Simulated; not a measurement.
# TiWC2: what a guessed cell relaxes into, part 2 of 4

The task: take a trial cell of TiWC2 to zero force and stress.

DFT PBE, scalar-relativistic, plane waves, PAW. Earlier steps stand in the parts before.

## Step 3: A loose first relaxation

Contents of input.yaml:

```yaml
crystal:
  lattice:
    - [3.23488026, 0.0, 0.0]
    - [-1.61744013, 2.80148849, 0.0]
    - [0.0, 0.0, 6.31416586]
  atoms:
    - { symbol: Ti, position: [0.0, 0.0, 0.5] }
    - { symbol: W, position: [0.0, 0.0, 0.0] }
    - { symbol: C, position: [0.66666667, 0.33333333, 0.25] }
    - { symbol: C, position: [0.66666667, 0.33333333, 0.75] }
basis:
  ecutwfc: 420
kpoints:
  mp_grid: { grid: [6, 6, 4] }
hamiltonian:
  xc: pbe
scf:
  occupations: { method: gaussian, width: 0.1 }
  lower_state_search: "off"
output:
  forces: true
  stress: true
  eigenvalues: true
relax:
  adjacent_minimum: "off"
  f_tol: 0.04
  max_steps: 70
  cell: { stress_tol: 0.4 }
```

Command:

```console
> dft run input.yaml --threads 1 --pin off --max-ram 2560MiB --backend cpu --events-out ev --progress --plain --runs-dir out
```

Log:

```text
Warning: RAYON_NUM_THREADS=1 ignored (pool sized by the plan → 1); use --threads N
Engine: dft, x86_64-unknown-linux-gnu
Pseudopotentials: kind: paw
Pseudopotential: Ti, paw, valence charge 12, recommended cutoff 420 eV (normal), Ti.paw
Pseudopotential: W, paw, valence charge 14, recommended cutoff 420 eV (normal), W.paw
Pseudopotential: C, paw, valence charge 4, recommended cutoff 420 eV (normal), C.paw
Functional definition: PBE
  parameter kappa = 0.804
  parameter beta = 0.06672455060314922
  exchange = pbe_x(kappa = kappa, mu = beta*pi^2/3)
  correlation = pbe_c(beta = beta)
Crystal: 4 atoms, lattice volume = 57.222 Å³
Basis set: ecut = 420 eV, 1137 PW (Γ), exchange–correlation on 48×48×90 points (8 copies of the dense FFT grid, shifted against one another)
Bands: 21, of which v1, the nominal top of the filled ones, is band 17 counted from 1 (16 counted from 0)
Symmetry: 12 space group operations
Space group: P-6m2 (ITA 187), of the structure as read, at distance tolerance 3.9e-5 Å
k-points: 21 of 144 (time reversal used)
Non-local potential: Ti, projectors of the file, l = 0: 3, l = 1: 2, l = 2: 3, l = 3: 1
Non-local potential: W, projectors of the file, l = 0: 3, l = 1: 2, l = 2: 2, l = 3: 1
Non-local potential: C, projectors of the file, l = 0: 2, l = 1: 2, l = 2: 1
PAW form: soft (Blöchl's): semilocal exchange-correlation on the pseudo side does not see the compensation charge
PAW one-centre angular grid: Ti, 590 points (default); XC on 64 Gauss nodes
PAW one-centre angular grid: W, 590 points (default); XC on 64 Gauss nodes
PAW one-centre angular grid: C, 110 points (default); XC on 64 Gauss nodes
Initial density: superposition of atomic densities (neutral atoms: chi_scale 0, normalization atom), corrected by the library's trained network
Initial wavefunctions: pseudopotential atomic-orbital guess
Functional: x = pbe(κ = 0.804, μ = 0.2195149727645171), c = pbe(β = 0.06672455060314922)
SCF iter   1: F=—  HF=-13384.000422 eV  |F-HF|=—  |Δ(HF+E_count)|=         —  Δρ=2.45e-2  dr2=1.18e0  ethr=1.77e-3  ⟨swp⟩=4.6  Hψ=1883  notcnv=0
preconditioner: auto → Kerker (q_TF=auto, 2.502 Å⁻¹)  [metal: Δε(μ)=0.068 eV  Ē_g=5.476 eV  σ=0.100 eV  W_gap=0.36  n_scr=22 (ndim 8)  ℏωp=20.8 eV  f_vac=0.000  D(μ)=1.90/eV (n_scr^D=10)]
SCF iter   2: F=—  HF=-13383.939621 eV  |F-HF|=—  |Δ(HF+E_count)|=   6.08e-2  Δρ=1.01e-2  dr2=2.30e-1  ethr=1.77e-3  ⟨swp⟩=2.0  Hψ=685  notcnv=0  defer=2
SCF iter   3: F=—  HF=-13383.927092 eV  |F-HF|=—  |Δ(HF+E_count)|=   1.25e-2  Δρ=2.44e-3  dr2=3.87e-3  ethr=6.75e-4  ⟨swp⟩=1.6  Hψ=451  notcnv=0  defer=2
SCF iter   4: F=—  HF=-13383.926747 eV  |F-HF|=—  |Δ(HF+E_count)|=   3.45e-4  Δρ=1.08e-3  dr2=1.39e-3  ethr=1.14e-5  ⟨swp⟩=2.4  Hψ=586  notcnv=0  defer=2
SCF iter   5: F=—  HF=-13383.926643 eV  |F-HF|=—  |Δ(HF+E_count)|=   1.04e-4  Δρ=2.87e-4  dr2=9.67e-5  ethr=4.08e-6  ⟨swp⟩=2.5  Hψ=631  notcnv=0  defer=2
SCF iter   6: F=—  HF=-13383.926668 eV  |F-HF|=—  |Δ(HF+E_count)|=   2.50e-5  Δρ=1.02e-4  dr2=1.29e-5  ethr=2.84e-7  ⟨swp⟩=2.2  Hψ=587  notcnv=0  defer=2
SCF iter   7: F=—  HF=-13383.926668 eV  |F-HF|=—  |Δ(HF+E_count)|=   3.25e-8  Δρ=1.72e-5  dr2=2.68e-7  ethr=3.79e-8  ⟨swp⟩=1.0  Hψ=440  notcnv=0  defer=2
SCF iter   8: F=-13383.926668 eV  HF=-13383.926668 eV  |F-HF|=2.00e-11  |Δ(HF+E_count)|=   3.20e-8  Δρ=3.18e-6  dr2=5.97e-9  ethr=2.94e-10  ⟨swp⟩=4.9  Hψ=1533  notcnv=0
SCF 1 converged in 8 iterations: F = -13383.926668 eV  dr2 = 5.97e-9
relax step   1: F+E_penalty+E_count = -13383.92666790 eV  Δ(F+E_penalty+E_count) = +0.000e0 eV  max|allowed force component| = 1.208e0 eV/Å  Δτ_max = 0.0000 Å  P = -47.581 GPa  Ω = 57.222 Å³  (8 SCF iters, dr2 threshold 1.00e-7 eV, accepted)
Crystal: 4 atoms, lattice volume = 50.950 Å³
Basis set: ecut = 420 eV, 1005 PW (Γ), exchange–correlation on 48×48×90 points (8 copies of the dense FFT grid, shifted against one another)
Initial density: handed on by an earlier stage of this run
Initial wavefunctions: those handed on with the density
iter 1 solved again at ethr=2.49e-3 eV; its pass at ethr=3.10e-3 eV (dr2=8.46e-1 eV) is discarded
SCF iter   1: F=—  HF=-13385.868355 eV  |F-HF|=—  |Δ(HF+E_count)|=         —  Δρ=2.58e-2  dr2=8.57e-1  ethr=2.49e-3  ⟨swp⟩=1.0  Hψ=2693  notcnv=0
preconditioner: auto → Kerker (q_TF=auto, 2.550 Å⁻¹)  [metal: Δε(μ)=0.001 eV  Ē_g=5.933 eV  σ=0.100 eV  W_gap=0.01  n_scr=22 (ndim 8)  ℏωp=22.1 eV  f_vac=0.000  D(μ)=5.51/eV (n_scr^D=68)]
SCF iter   2: F=—  HF=-13385.775089 eV  |F-HF|=—  |Δ(HF+E_count)|=   9.33e-2  Δρ=8.26e-3  dr2=1.14e-1  ethr=2.49e-3  ⟨swp⟩=2.0  Hψ=533  notcnv=0
SCF iter   3: F=—  HF=-13385.761728 eV  |F-HF|=—  |Δ(HF+E_count)|=   1.34e-2  Δρ=2.26e-3  dr2=7.61e-3  ethr=3.35e-4  ⟨swp⟩=1.8  Hψ=524  notcnv=0
SCF iter   4: F=—  HF=-13385.761098 eV  |F-HF|=—  |Δ(HF+E_count)|=   6.30e-4  Δρ=6.53e-4  dr2=2.98e-4  ethr=2.24e-5  ⟨swp⟩=1.9  Hψ=561  notcnv=0
SCF iter   5: F=—  HF=-13385.761082 eV  |F-HF|=—  |Δ(HF+E_count)|=   1.58e-5  Δρ=1.95e-4  dr2=2.51e-5  ethr=8.75e-7  ⟨swp⟩=2.0  Hψ=613  notcnv=0
SCF iter   6: F=—  HF=-13385.761081 eV  |F-HF|=—  |Δ(HF+E_count)|=   1.29e-6  Δρ=4.90e-5  dr2=1.48e-6  ethr=7.38e-8  ⟨swp⟩=2.0  Hψ=600  notcnv=0
SCF iter   7: F=-13385.761081 eV  HF=-13385.761081 eV  |F-HF|=2.02e-8  |Δ(HF+E_count)|=   9.17e-9  Δρ=1.05e-5  dr2=7.81e-8  ethr=1.18e-9  ⟨swp⟩=5.7  Hψ=1892  notcnv=0
SCF 2 converged in 7 iterations: F = -13385.761081 eV  dr2 = 7.81e-8
relax step   2: F+E_penalty+E_count = -13385.76108107 eV  Δ(F+E_penalty+E_count) = -1.834e0 eV  max|allowed force component| = 7.250e-1 eV/Å  Δτ_max = 0.0372 Å  P = -36.959 GPa  Ω = 50.950 Å³  energy of the carried Pulay correction = +7.587e-3 eV  (7 SCF iters, dr2 threshold 4.00e-7 eV, accepted)
Crystal: 4 atoms, lattice volume = 44.908 Å³
Basis set: ecut = 420 eV, 847 PW (Γ), exchange–correlation on 48×48×90 points (8 copies of the dense FFT grid, shifted against one another)
iter 1 solved again at ethr=2.23e-3 eV; its pass at ethr=3.10e-3 eV (dr2=7.60e-1 eV) is discarded
SCF iter   1: F=—  HF=-13386.947772 eV  |F-HF|=—  |Δ(HF+E_count)|=         —  Δρ=2.96e-2  dr2=7.74e-1  ethr=2.23e-3  ⟨swp⟩=1.0  Hψ=2714  notcnv=0
preconditioner: auto → Kerker (q_TF=auto, 2.605 Å⁻¹)  [metal: Δε(μ)=0.037 eV  Ē_g=6.606 eV  σ=0.100 eV  W_gap=0.20  n_scr=10 (ndim 8)  ℏωp=23.5 eV  f_vac=0.000  D(μ)=4.43/eV (n_scr^D=54)]
SCF iter   2: F=—  HF=-13386.839293 eV  |F-HF|=—  |Δ(HF+E_count)|=   1.08e-1  Δρ=9.52e-3  dr2=1.08e-1  ethr=2.23e-3  ⟨swp⟩=2.0  Hψ=603  notcnv=0
SCF iter   3: F=—  HF=-13386.824813 eV  |F-HF|=—  |Δ(HF+E_count)|=   1.45e-2  Δρ=2.73e-3  dr2=8.11e-3  ethr=3.19e-4  ⟨swp⟩=1.9  Hψ=575  notcnv=0
SCF iter   4: F=—  HF=-13386.823989 eV  |F-HF|=—  |Δ(HF+E_count)|=   8.24e-4  Δρ=5.41e-4  dr2=1.36e-4  ethr=2.39e-5  ⟨swp⟩=1.9  Hψ=523  notcnv=0
SCF iter   5: F=—  HF=-13386.823996 eV  |F-HF|=—  |Δ(HF+E_count)|=   7.07e-6  Δρ=1.47e-4  dr2=1.11e-5  ethr=4.01e-7  ⟨swp⟩=2.2  Hψ=604  notcnv=0
SCF iter   6: F=—  HF=-13386.823997 eV  |F-HF|=—  |Δ(HF+E_count)|=   5.95e-7  Δρ=3.51e-5  dr2=6.71e-7  ethr=3.26e-8  ⟨swp⟩=2.3  Hψ=620  notcnv=0
SCF iter   7: F=-13386.823997 eV  HF=-13386.823997 eV  |F-HF|=1.24e-8  |Δ(HF+E_count)|=   9.49e-9  Δρ=7.63e-6  dr2=3.33e-8  ethr=1.18e-9  ⟨swp⟩=5.0  Hψ=1794  notcnv=0
SCF 3 converged in 7 iterations: F = -13386.823997 eV  dr2 = 3.33e-8
relax step   3: F+E_penalty+E_count = -13386.82399681 eV  Δ(F+E_penalty+E_count) = -1.063e0 eV  max|allowed force component| = 1.192e-1 eV/Å  Δτ_max = 0.0246 Å  P = -13.510 GPa  Ω = 44.908 Å³  energy of the carried Pulay correction = +1.578e-2 eV  (7 SCF iters, dr2 threshold 4.00e-7 eV, accepted)
Crystal: 4 atoms, lattice volume = 41.802 Å³
Basis set: ecut = 420 eV, 799 PW (Γ), exchange–correlation on 48×48×90 points (8 copies of the dense FFT grid, shifted against one another)
iter 1 solved again at ethr=1.34e-3 eV; its pass at ethr=3.10e-3 eV (dr2=4.56e-1 eV) is discarded
SCF iter   1: F=—  HF=-13386.985553 eV  |F-HF|=—  |Δ(HF+E_count)|=         —  Δρ=2.05e-2  dr2=4.56e-1  ethr=1.34e-3  ⟨swp⟩=1.0  Hψ=2948  notcnv=0
preconditioner: auto → Kerker (q_TF=auto, 2.636 Å⁻¹)  [metal: Δε(μ)=0.025 eV  Ē_g=6.973 eV  σ=0.100 eV  W_gap=0.14  n_scr=10 (ndim 8)  ℏωp=24.4 eV  f_vac=0.000  D(μ)=4.52/eV (n_scr^D=66)]
SCF iter   2: F=—  HF=-13386.935763 eV  |F-HF|=—  |Δ(HF+E_count)|=   4.98e-2  Δρ=8.21e-3  dr2=8.80e-2  ethr=1.34e-3  ⟨swp⟩=2.0  Hψ=495  notcnv=0
SCF iter   3: F=—  HF=-13386.923569 eV  |F-HF|=—  |Δ(HF+E_count)|=   1.22e-2  Δρ=1.77e-3  dr2=2.64e-3  ethr=2.59e-4  ⟨swp⟩=2.0  Hψ=510  notcnv=0
SCF iter   4: F=—  HF=-13386.923281 eV  |F-HF|=—  |Δ(HF+E_count)|=   2.88e-4  Δρ=5.01e-4  dr2=1.33e-4  ethr=7.76e-6  ⟨swp⟩=2.0  Hψ=592  notcnv=0
SCF iter   5: F=—  HF=-13386.923272 eV  |F-HF|=—  |Δ(HF+E_count)|=   8.94e-6  Δρ=1.16e-4  dr2=6.99e-6  ethr=3.92e-7  ⟨swp⟩=2.0  Hψ=568  notcnv=0
SCF iter   6: F=—  HF=-13386.923272 eV  |F-HF|=—  |Δ(HF+E_count)|=   3.68e-8  Δρ=3.12e-5  dr2=4.49e-7  ethr=2.05e-8  ⟨swp⟩=2.5  Hψ=642  notcnv=0
SCF iter   7: F=-13386.923272 eV  HF=-13386.923272 eV  |F-HF|=3.18e-8  |Δ(HF+E_count)|=   3.37e-8  Δρ=7.17e-6  dr2=4.25e-8  ethr=1.18e-9  ⟨swp⟩=5.4  Hψ=1815  notcnv=0
SCF 4 converged in 7 iterations: F = -13386.923272 eV  dr2 = 4.25e-8
relax step   4: F+E_penalty+E_count = -13386.92327155 eV  Δ(F+E_penalty+E_count) = -9.927e-2 eV  max|allowed force component| = 5.129e-2 eV/Å  Δτ_max = 0.0271 Å  P = +5.586 GPa  Ω = 41.802 Å³  energy of the carried Pulay correction = +2.038e-2 eV  (7 SCF iters, dr2 threshold 4.00e-7 eV, accepted)
Crystal: 4 atoms, lattice volume = 42.634 Å³
Basis set: ecut = 420 eV, 835 PW (Γ), exchange–correlation on 48×48×90 points (8 copies of the dense FFT grid, shifted against one another)
iter 1 solved again at ethr=9.43e-5 eV; its pass at ethr=3.10e-3 eV (dr2=3.21e-2 eV) is discarded
SCF iter   1: F=—  HF=-13386.940091 eV  |F-HF|=—  |Δ(HF+E_count)|=         —  Δρ=5.56e-3  dr2=3.06e-2  ethr=9.43e-5  ⟨swp⟩=1.0  Hψ=2370  notcnv=0
preconditioner: auto → Kerker (q_TF=auto, 2.627 Å⁻¹)  [metal: Δε(μ)=0.078 eV  Ē_g=6.836 eV  σ=0.100 eV  W_gap=0.37  n_scr=10 (ndim 8)  ℏωp=24.1 eV  f_vac=0.000  D(μ)=4.16/eV (n_scr^D=48)]
SCF iter   2: F=—  HF=-13386.936293 eV  |F-HF|=—  |Δ(HF+E_count)|=   3.80e-3  Δρ=2.19e-3  dr2=5.93e-3  ethr=8.99e-5  ⟨swp⟩=1.5  Hψ=479  notcnv=0
SCF iter   3: F=—  HF=-13386.935431 eV  |F-HF|=—  |Δ(HF+E_count)|=   8.63e-4  Δρ=4.53e-4  dr2=1.88e-4  ethr=1.75e-5  ⟨swp⟩=2.0  Hψ=524  notcnv=0
SCF iter   4: F=—  HF=-13386.935403 eV  |F-HF|=—  |Δ(HF+E_count)|=   2.83e-5  Δρ=1.10e-4  dr2=5.74e-6  ethr=5.53e-7  ⟨swp⟩=2.6  Hψ=611  notcnv=0
iter 5 did not close the SCF: its close was put off for the readings that it lacked (scf_convergence_deferred on its scf_iter line)
SCF iter   5: F=-13386.935403 eV  HF=-13386.935403 eV  |F-HF|=5.67e-8  |Δ(HF+E_count)|=   1.32e-7  Δρ=2.50e-5  dr2=2.90e-7  ethr=1.69e-8  ⟨swp⟩=2.3  Hψ=590  notcnv=0
SCF iter   6: F=-13386.935403 eV  HF=-13386.935403 eV  |F-HF|=1.24e-8  |Δ(HF+E_count)|=   1.11e-8  Δρ=7.46e-6  dr2=2.49e-8  ethr=8.53e-10  ⟨swp⟩=2.8  Hψ=1594  notcnv=0
SCF 5 converged in 6 iterations: F = -13386.935403 eV  dr2 = 2.49e-8
relax step   5: F+E_penalty+E_count = -13386.93540266 eV  Δ(F+E_penalty+E_count) = -1.213e-2 eV  max|allowed force component| = 6.540e-3 eV/Å  Δτ_max = 0.0033 Å  P = -0.443 GPa  Ω = 42.634 Å³  energy of the carried Pulay correction = +1.912e-2 eV  (6 SCF iters, dr2 threshold 4.00e-7 eV, accepted)
Crystal: 4 atoms, lattice volume = 42.568 Å³
iter 1 solved again at ethr=8.54e-7 eV; its pass at ethr=3.10e-3 eV (dr2=2.91e-4 eV) is discarded
SCF iter   1: F=—  HF=-13386.935658 eV  |F-HF|=—  |Δ(HF+E_count)|=         —  Δρ=5.00e-4  dr2=2.81e-4  ethr=8.54e-7  ⟨swp⟩=1.0  Hψ=2176  notcnv=0
preconditioner: auto → Kerker (q_TF=auto, 2.628 Å⁻¹)  [metal: Δε(μ)=0.082 eV  Ē_g=6.851 eV  σ=0.100 eV  W_gap=0.39  n_scr=10 (ndim 8)  ℏωp=24.1 eV  f_vac=0.000  D(μ)=4.28/eV (n_scr^D=54)]
SCF iter   2: F=—  HF=-13386.935623 eV  |F-HF|=—  |Δ(HF+E_count)|=   3.44e-5  Δρ=2.11e-4  dr2=5.96e-5  ethr=8.27e-7  ⟨swp⟩=1.1  Hψ=443  notcnv=0
SCF iter   3: F=—  HF=-13386.935615 eV  |F-HF|=—  |Δ(HF+E_count)|=   8.49e-6  Δρ=4.32e-5  dr2=1.44e-6  ethr=1.75e-7  ⟨swp⟩=1.8  Hψ=512  notcnv=0
iter 4 did not close the SCF: its close was put off for the readings that it lacked (scf_convergence_deferred on its scf_iter line)
SCF iter   4: F=-13386.935615 eV  HF=-13386.935615 eV  |F-HF|=8.94e-9  |Δ(HF+E_count)|=   2.00e-7  Δρ=1.07e-5  dr2=5.12e-8  ethr=4.24e-9  ⟨swp⟩=2.0  Hψ=562  notcnv=0
iter 5 did not close the SCF: its close was put off for the readings that it lacked (scf_convergence_deferred on its scf_iter line)
SCF iter   5: F=-13386.935615 eV  HF=-13386.935615 eV  |F-HF|=3.53e-10  |Δ(HF+E_count)|=   3.06e-9  Δρ=2.25e-6  dr2=2.55e-9  ethr=1.50e-10  ⟨swp⟩=2.4  Hψ=599  notcnv=0
SCF iter   6: F=-13386.935615 eV  HF=-13386.935615 eV  |F-HF|=8.19e-11  |Δ(HF+E_count)|=  1.86e-10  Δρ=6.58e-7  dr2=1.97e-10  ethr=7.50e-12  ⟨swp⟩=1.1  Hψ=1274  notcnv=0
SCF 6 converged in 6 iterations: F = -13386.935615 eV  dr2 = 1.97e-10
relax step   6: F+E_penalty+E_count = -13386.93561471 eV  Δ(F+E_penalty+E_count) = -2.121e-4 eV  max|allowed force component| = 2.378e-3 eV/Å  Δτ_max = 0.0009 Å  P = -0.000 GPa  Ω = 42.568 Å³  energy of the carried Pulay correction = +1.922e-2 eV  (6 SCF iters, dr2 threshold 4.00e-7 eV, accepted)
Basis set: ecut = 420 eV, 835 PW (Γ), exchange–correlation on 40×40×80 points (8 copies of the dense FFT grid, shifted against one another)
Initial wavefunctions: pseudopotential atomic-orbital guess (no wavefunctions were taken with the density)
iter 1 solved again at ethr=1.26e-7 eV; its pass at ethr=3.10e-3 eV (dr2=4.28e-5 eV) is discarded
SCF iter   1: F=—  HF=-13386.928059 eV  |F-HF|=—  |Δ(HF+E_count)|=         —  Δρ=6.41e-4  dr2=2.60e-5  ethr=1.26e-7  ⟨swp⟩=3.0  Hψ=2968  notcnv=0
preconditioner: auto → Kerker (q_TF=auto, 2.628 Å⁻¹)  [metal: Δε(μ)=0.084 eV  Ē_g=6.851 eV  σ=0.100 eV  W_gap=0.40  n_scr=10 (ndim 8)  ℏωp=24.1 eV  f_vac=0.000  D(μ)=4.27/eV (n_scr^D=54)]
SCF iter   2: F=—  HF=-13386.928068 eV  |F-HF|=—  |Δ(HF+E_count)|=   9.44e-6  Δρ=3.42e-4  dr2=6.26e-6  ethr=7.65e-8  ⟨swp⟩=2.0  Hψ=619  notcnv=0
SCF iter   3: F=—  HF=-13386.928074 eV  |F-HF|=—  |Δ(HF+E_count)|=   5.49e-6  Δρ=2.93e-5  dr2=6.54e-8  ethr=1.84e-8  ⟨swp⟩=2.3  Hψ=721  notcnv=0
SCF iter   4: F=—  HF=-13386.928075 eV  |F-HF|=—  |Δ(HF+E_count)|=   1.29e-6  Δρ=3.04e-6  dr2=2.24e-9  ethr=1.92e-10  ⟨swp⟩=2.1  Hψ=697  notcnv=0
iter 5 did not close the SCF: its close was put off for the readings that it lacked (scf_convergence_deferred on its scf_iter line)
SCF iter   5: F=-13386.928075 eV  HF=-13386.928075 eV  |F-HF|=1.09e-11  |Δ(HF+E_count)|=  4.73e-11  Δρ=4.41e-7  dr2=8.63e-11  ethr=6.60e-12  ⟨swp⟩=2.4  Hψ=612  notcnv=0
SCF iter   6: F=-13386.928075 eV  HF=-13386.928075 eV  |F-HF|=1.09e-11  |Δ(HF+E_count)|=  7.28e-12  Δρ=1.12e-7  dr2=6.61e-12  ethr=1.00e-12  ⟨swp⟩=2.1  Hψ=1261  notcnv=0
SCF 7 converged in 6 iterations: F = -13386.928075 eV  dr2 = 6.61e-12
relax step   7: F+E_penalty+E_count = -13386.92807525 eV  Δ(F+E_penalty+E_count) = +7.539e-3 eV  max|allowed force component| = 1.019e-3 eV/Å  Δτ_max = 0.0000 Å  P = -0.195 GPa  Ω = 42.568 Å³  stress off target by 2.03e-1 GPa  SCF on the basis re-selected at this cell (its energy is not comparable with the rows above)  (6 SCF iters)
basis re-selected at this cell: Δ(F+E_penalty+E_count) = +7.539e-3 eV, ΔP = -0.195 GPa vs the last step (what re-selecting the basis moved, of the pressure what is left beyond the Pulay correction that the steps carried, after the strain that the cell walked since its last selection, with what the two solves' SCF thresholds leave and, on support functions, any second-order correction that the steps lacked; it is no measure of the basis error at this ecutwfc). The dense FFT grid was sized anew with the basis: this SCF ran on 20×20×40 points, the steps before it on 24×24×45, so part of this shift can come from that change (see relax.cell in the input reference). This SCF's stress stands 2.03e-1 GPa from its target on what of the cell is left free (relax.cell.stress_tol is 4.00e-1 GPa) and its largest allowed force component is 1.02e-3 eV/Å (relax.f_tol is 4.00e-2 eV/Å): within both
SCF converged after 6 iterations
Free energy (F): -13386.928075 eV
Harris-Foulkes:  -13386.928075 eV  (|F-HF|=1.09e-11)
Internal energy: -13386.906750 eV  (E = F + TS)
E sigma→0 (E₀):  -13386.917412 eV
Entropy (-TS):   -0.021326 eV (-5.331 meV/atom)
Fermi energy:    16.821720 eV
--- Per-component energies (eV) ---
  E_band       = -193.500775
  E_kinetic    = 902.408217
  E_local      = -1532.285084  (includes V_loc(G=0)·N_el)
  E_nonlocal   = 58.851238
  E_hartree    = 583.662675
  E_xc         = -462.738108
  E_vxc        = -482.909761  (∫ρ·V_xc dr)
  E_paw        = -9806.791742  (= ΣΔE_a)
  E_vpaw       = -306.890775  (= ΣTr[D̂ρ^β])
  E_aug_tail   = 0.000063  (compensation charges beyond the density's cutoff)
  E_ewald      = -3130.014009
  E_smearing   = -0.021326  (= −TS)
  E_closure    = -0.000000  (closes the sum)
  Σ components = -13386.928075   (vs F -13386.928075, Δ=0.00e0)
--- Forces (eV/Å), atoms counted from 1 ---
  atom   1  Ti    -0.00000000     0.00000000     0.00000000
  atom   2  W      0.00000000     0.00000000     0.00000000
  atom   3  C      0.00000000     0.00000000    -0.00101865
  atom   4  C      0.00000000     0.00000000     0.00101865
  max |Σ_I F_I| component: 1.41e-15 eV/Å
--- Stress (GPa, compression-positive) ---
       -0.191681       0.000000      -0.000000
        0.000000      -0.191681      -0.000000
       -0.000000      -0.000000      -0.202859
  P = ⅓ Tr σ = -0.1954 GPa (-1.954 kbar)
--- Band table (eV; the first three rows and the last of 21) ---
  k-point 0: bands = ["-56.7009", "-39.7877", "-21.0326", "-20.7001", "-20.7001", "-15.9189", "-15.9189", "-15.9051", "3.6562", "7.2822", "9.8226", "14.2694", "14.2694", "14.5641", "15.6839", "15.6839", "17.4397", "17.4397", "18.0116", "20.0767", "20.0767"]
  k-point 1: bands = ["-56.7009", "-39.7878", "-21.0234", "-20.7000", "-20.7000", "-15.9231", "-15.9191", "-15.9191", "3.9354", "6.4595", "10.8297", "14.2641", "14.3698", "14.3698", "15.6309", "15.6309", "17.5471", "17.5471", "18.0902", "19.3754", "19.3754"]
  k-point 2: bands = ["-56.7009", "-39.7880", "-21.0142", "-20.6999", "-20.6999", "-15.9411", "-15.9193", "-15.9193", "4.3858", "5.6571", "11.9555", "13.5853", "14.4964", "14.4964", "15.5210", "15.5210", "18.0354", "18.0354", "18.4272", "18.4272", "18.8431"]
  k-point 20: bands = ["-56.6508", "-39.7105", "-21.1870", "-21.1362", "-20.8819", "-16.2601", "-16.2256", "-15.8338", "7.0697", "7.2236", "11.4869", "12.4932", "13.1000", "13.4920", "13.5929", "14.3377", "16.7300", "17.3730", "19.8333", "19.9938", "21.1893"]
--- Relaxed structure (6 steps of the walk, 6 accepted, 1 SCFs on fresh bases) ---
  F+E_penalty+E_count = -13386.92807525 eV   max|allowed force component| = 1.019e-3 eV/Å   (the final SCF, on the basis selected at the relaxed cell)
  cell:  # Å, volume = 42.5680 Å³
    - [2.96748886322025, 0.0, 0.0]
    - [-1.483744431610125, 2.569920740996142, 0.0]
    - [0.0, 0.0, 5.581806125034247]
  atoms:
    - { symbol: Ti, position: [-9.251858607474692e-18, -1.850371700815423e-17, 0.5000000000000001] }
    - { symbol: W, position: [-9.251858607474687e-18, -1.8503717008154225e-17, -2.61856965702259e-19] }
    - { symbol: C, position: [0.6666666666666665, 0.33333333333333326, 0.2441189112760995] }
    - { symbol: C, position: [0.6666666666666665, 0.33333333333333326, 0.7558810887239006] }
```

Wall time 13 s (1 thread of Intel Xeon 6975P-C (Granite Rapids), shared host); peak memory 0.41 GiB.

Relaxation path:

```csv
step,energy from step 1 (eV/cell),largest force component (eV/Å),pressure (GPa),volume (Å³)
1,0.0000,1.2079,-47.58,57.22
2,-1.8344,0.7250,-36.96,50.95
3,-2.8973,0.1192,-13.51,44.91
4,-2.9966,0.0513,5.59,41.80
5,-3.0087,0.0065,-0.44,42.63
6,-3.0089,0.0024,0.00,42.57
7,-3.0014,0.0010,-0.20,42.57
```

Step 1 is the start. Step 7 repeats the geometry before it on a plane-wave basis chosen anew for that cell, so its energy need not be comparable with the rows above.

|  | before | after | change |
| --- | --- | --- | --- |
| a (Å) | 3.235 | 2.967 | -8.3 % |
| b (Å) | 3.235 | 2.967 | -8.3 % |
| c (Å) | 6.314 | 5.582 | -11.6 % |
| volume (Å³/atom) | 14.31 | 10.64 | -25.6 % |
| shortest distance (Å) | 2.445 | 2.189 | -10.5 % |
| space group (0.01 Å) | P-6m2 | P-6m2 | same |

The run keeps the 12 symmetry operations of the start, so it could not have lowered the symmetry.

(Part 2 of 4 ends here.)
